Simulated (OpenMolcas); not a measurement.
# C: a chain of runs

Aim: a series of 9 runs (ROHF/def2-SVP, CASSCF(4,4)/def2-SVP, CASPT2(4,4)/def2-SVP, CASPT2[IPEA 0](4,4)/def2-SVP, SC-NEVPT2(4,4)/def2-SVP, PC-NEVPT2(4,4)/def2-SVP, MC-PDFT[tPBE](4,4)/def2-SVP, MC-PDFT[ftPBE](4,4)/def2-SVP, and more) of C. 

The results are computed with OpenMolcas 26.06.

70 further runs of the same task are left out: 70 set aside as unsound or not needed.

### Step 1. The energy at ROHF/def2-SVP (run 1)

Input file step1.input:

```
* C Hartree-Fock
&GATEWAY
BasLib
$CurrDir
BasisSet
C.def2-SVP....
C1 0.000000 0.000000 0.000000 angstrom
End of Basis
&SEWARD
&SCF
UHF
Spin
3
PrOrbitals
0
&RASSCF
FileOrb
$Project.UnaOrb
Spin
3
Nactel
2 0 0
Inactive
2
Ras2
2
OutOrbitals
Canonical
OrbListing
Few
```

The basis set def2-SVP is read from a file made from the Basis Set Exchange's data (not shown).

Launch:

```sh
$ export MOLCAS_MEM=1860
$ pymolcas step1.input > step1.log
```

Standard output, cut to the lines that bear on the results:

```text
--- Start Module: gateway ---
[...]
--- Stop Module: gateway /rc=_RC_ALL_IS_WELL_ ---
[...]
      Basis functions           14
[...]
--- Start Module: scf ---
[...]
       Convergence after  19 Iterations
[...]
::    Total SCF energy                                -37.6452298613
[...]
      Total spin, S                                     1.0021931278
[...]
--- Stop Module: scf /rc=_RC_ALL_IS_WELL_ ---
--- Start Module: rasscf ---
[...]
      Number of active orbitals                  2
[...]
      Spin quantum number                      1.0
[...]
      Active orbitals                            2
[...]
      Number of CSFs                             1
[...]
      Number of root(s) required                 1
[...]
      Convergence after  7 iterations
[...]
      printout of CI-coefficients larger than  0.05 for root  1
      energy=     -37.641164
      conf/sym  11     Coeff  Weight
             1  uu   1.00000 1.00000
      Natural orbitals and occupation numbers for root  1
      sym 1:   1.000000   1.000000
      ************************************************************************************************************************
      *                                                    Final results                                                     *
[...]
::    RASSCF root number  1 Total energy:    -37.64116365
[...]
      Total electronic charge=    6.000000
      Total            charge=   -0.000000
[...]
      Dipole Moment (debye):
      Origin of the operator (angstrom)=    0.0000    0.0000    0.0000
                   X= -2.6388E-14               Y= -1.7548E-14               Z=  4.8226E-14           Total=  5.7707E-14
      Quadrupole Moment (debye*angstrom):
[...]
--- Stop Module: rasscf /rc=_RC_ALL_IS_WELL_ ---
[...]
```

Run time: 1.7 s. Hardware: 1 thread of Intel Xeon 6975P-C (Granite Rapids), shared host; peak memory 0.37 GiB.

### Step 2. The C atom: the energy at CASSCF(4,4)/def2-SVP (run 2)

Input file step2.inp:

```
* C CASSCF

&GATEWAY
  BasLib=$CurrDir
  BasisSet
  C.def2-SVP....
  C1 0.000000 0.000000 0.000000 angstrom
  End of Basis

&SEWARD

&RASSCF
  FileOrb=$CurrDir/step1.RasOrb
  Spin=3
  Nactel=4 0 0
  Inactive=1
  Ras2=4
  OrbListing=Few
```

The basis set def2-SVP is read from a file made from the Basis Set Exchange's data (not shown).

Launch:

```sh
$ export MOLCAS_MEM=1860
$ pymolcas step2.inp > step2.log
```

Standard output, cut to the lines that bear on the results:

```text
--- Start Module: gateway ---
[...]
--- Stop Module: gateway /rc=_RC_ALL_IS_WELL_ ---
--- Start Module: seward ---
[...]
      Basis functions           14
--- Stop Module: seward /rc=_RC_ALL_IS_WELL_ ---
--- Start Module: rasscf ---
[...]
      Number of active orbitals                  4
[...]
      Spin quantum number                      1.0
[...]
      Active orbitals                            4
[...]
      Number of CSFs                            15
[...]
      Number of root(s) required                 1
[...]
      Convergence after  8 iterations
[...]
      printout of CI-coefficients larger than  0.05 for root  1
      energy=     -37.660035
      conf/sym  1111     Coeff  Weight
             1  2uu0  -0.98803 0.97621
            15  0uu2   0.15424 0.02379
      Natural orbitals and occupation numbers for root  1
      sym 1:   1.952420   1.000000   1.000000   0.047580
      ************************************************************************************************************************
      *                                                    Final results                                                     *
[...]
::    RASSCF root number  1 Total energy:    -37.66003454
[...]
      Total electronic charge=    6.000000
      Total            charge=   -0.000000
[...]
      Dipole Moment (debye):
      Origin of the operator (angstrom)=    0.0000    0.0000    0.0000
                   X= -3.0289E-15               Y=  2.1001E-15               Z= -1.5038E-14           Total=  1.5483E-14
      Quadrupole Moment (debye*angstrom):
[...]
--- Stop Module: rasscf /rc=_RC_ALL_IS_WELL_ ---
[...]
```

Run time: 1.3 s. Hardware: 1 thread of Intel Xeon 6975P-C (Granite Rapids), shared host; peak memory 0.37 GiB.

Runs 3 to 8 aren't shown in full; the table further down has their settings and results.

### Step 3. The C atom: a single-point energy at MRCI(4,4)/def2-SVP (run 9)

Input file step9.input:

```
* C MRCI
&gateway
baslib
$CurrDir
basisset
C.def2-SVP....
C1 0.000000 0.000000 0.000000 angstrom
End of Basis
&seward
&rasscf
fileorb
$CurrDir/step2.RasOrb
spin
3
nactel
4 0 0
inactive
1
ras2
4
orblisting
Few
&motra
lumorb
frozen
1
&guga
electrons
4
spin
3
inactive
0
active
4
ciall
1
&mrci
sdci
```

The basis set def2-SVP is read from a file made from the Basis Set Exchange's data (not shown).

Launch:

```sh
$ export MOLCAS_MEM=1860
$ pymolcas step9.input > step9.log
```

Standard output, cut to the lines that bear on the results:

```text
--- Start Module: gateway ---
[...]
--- Stop Module: gateway /rc=_RC_ALL_IS_WELL_ ---
[...]
      Basis functions           14
[...]
      Number of active orbitals                  4
[...]
      Spin quantum number                      1.0
[...]
      Active orbitals                            4
[...]
      Number of CSFs                            15
[...]
      Number of root(s) required                 1
[...]
      Convergence after  4 iterations
[...]
      printout of CI-coefficients larger than  0.05 for root  1
      energy=     -37.660035
      conf/sym  1111     Coeff  Weight
             1  2uu0  -0.98803 0.97621
            15  0uu2   0.15424 0.02379
      Natural orbitals and occupation numbers for root  1
      sym 1:   1.952419   1.000000   1.000000   0.047581
      ************************************************************************************************************************
      *                                                    Final results                                                     *
[...]
::    RASSCF root number  1 Total energy:    -37.66003454
[...]
      Dipole Moment (debye):
      Origin of the operator (angstrom)=    0.0000    0.0000    0.0000
                   X= -3.0289E-15               Y=  2.1001E-15               Z= -1.5038E-14           Total=  1.5483E-14
      Quadrupole Moment (debye*angstrom):
[...]
      *** WARNING: Default frozen orbitals is overwritten by user input.
      *** Default values:   1
[...]
--- Start Module: guga ---
[...]
--- Stop Module: guga /rc=_RC_ALL_IS_WELL_ ---
--- Start Module: mrci ---
[...]
       (But an ACPF correction will be computed)
       USE THE DEFAULT ACPF G-VALUE GFAC=  0.50000000000000000
[...]
                      CI ENERGY:   -37.71537334
[...]
                ACPF CORRECTION:    -0.00069641
[...]
      Total electronic charge=    6.000000
      Total            charge=   -0.000000
[...]
     ACPF CORRECTION:     -0.00069641
[...]
  CI State   1     Total energy:    -37.71537334     QDav:     -0.00141057     QACPF:     -0.00069641
[...]
--- Stop Module: mrci /rc=_RC_ALL_IS_WELL_ ---
[...]
```

It took 1.6 s on 1 thread of Intel Xeon 6975P-C (Granite Rapids), shared host; peak memory 0.37 GiB.

### Step 4. Overview of the runs

| run | level | active rule | inactive | energy (Eh) | dipole moment (D) of the reference | wall time |
| --- | --- | --- | --- | --- | --- | --- |
| 1 | ROHF/def2-SVP | – | – | -37.641164 | 0.00 | 1.7 s |
| 2 | CASSCF(4,4)/def2-SVP | full valence | 1 | -37.660035 | 0.00 | 1.3 s |
| 3 | CASPT2(4,4)/def2-SVP | full valence | 1 | -37.704552 | 0.00 | 1.2 s |
| 4 | CASPT2[IPEA 0](4,4)/def2-SVP | full valence | 1 | -37.708875 | 0.00 | 1.3 s |
| 5 | SC-NEVPT2(4,4)/def2-SVP | full valence | 1 | -37.703074 | 0.00 | 1.4 s |
| 6 | PC-NEVPT2(4,4)/def2-SVP | full valence | 1 | -37.703142 | 0.00 | 1.7 s |
| 7 | MC-PDFT[tPBE](4,4)/def2-SVP | full valence | 1 | -37.751250 | 0.00 | 1.4 s |
| 8 | MC-PDFT[ftPBE](4,4)/def2-SVP | full valence | 1 | -37.762509 | 0.00 | 1.8 s |
| 9 | MRCI(4,4)/def2-SVP | full valence | 1 | -37.715373 | 0.00 | 1.6 s |

### Step 5. Outcome

```
                                     quantity         value
                  C atom, run 9: total energy  -37.71537 Eh
C atom, run 9: dipole moment (CASSCF density)        0.00 D
```

**Reading.** Below the ROHF energy at the same shape and in the same basis (def2-SVP): CASSCF(4,4) -18.9 mEh; CASPT2(4,4) -63.4 mEh; CASPT2[IPEA 0](4,4) -67.7 mEh; SC-NEVPT2(4,4) -61.9 mEh; PC-NEVPT2(4,4) -62.0 mEh; MRCI(4,4) -74.2 mEh. Active-space methods hold only the correlation inside their space unless a perturbation or CI step follows. All runs together took 13 s, the longest 1.8 s.
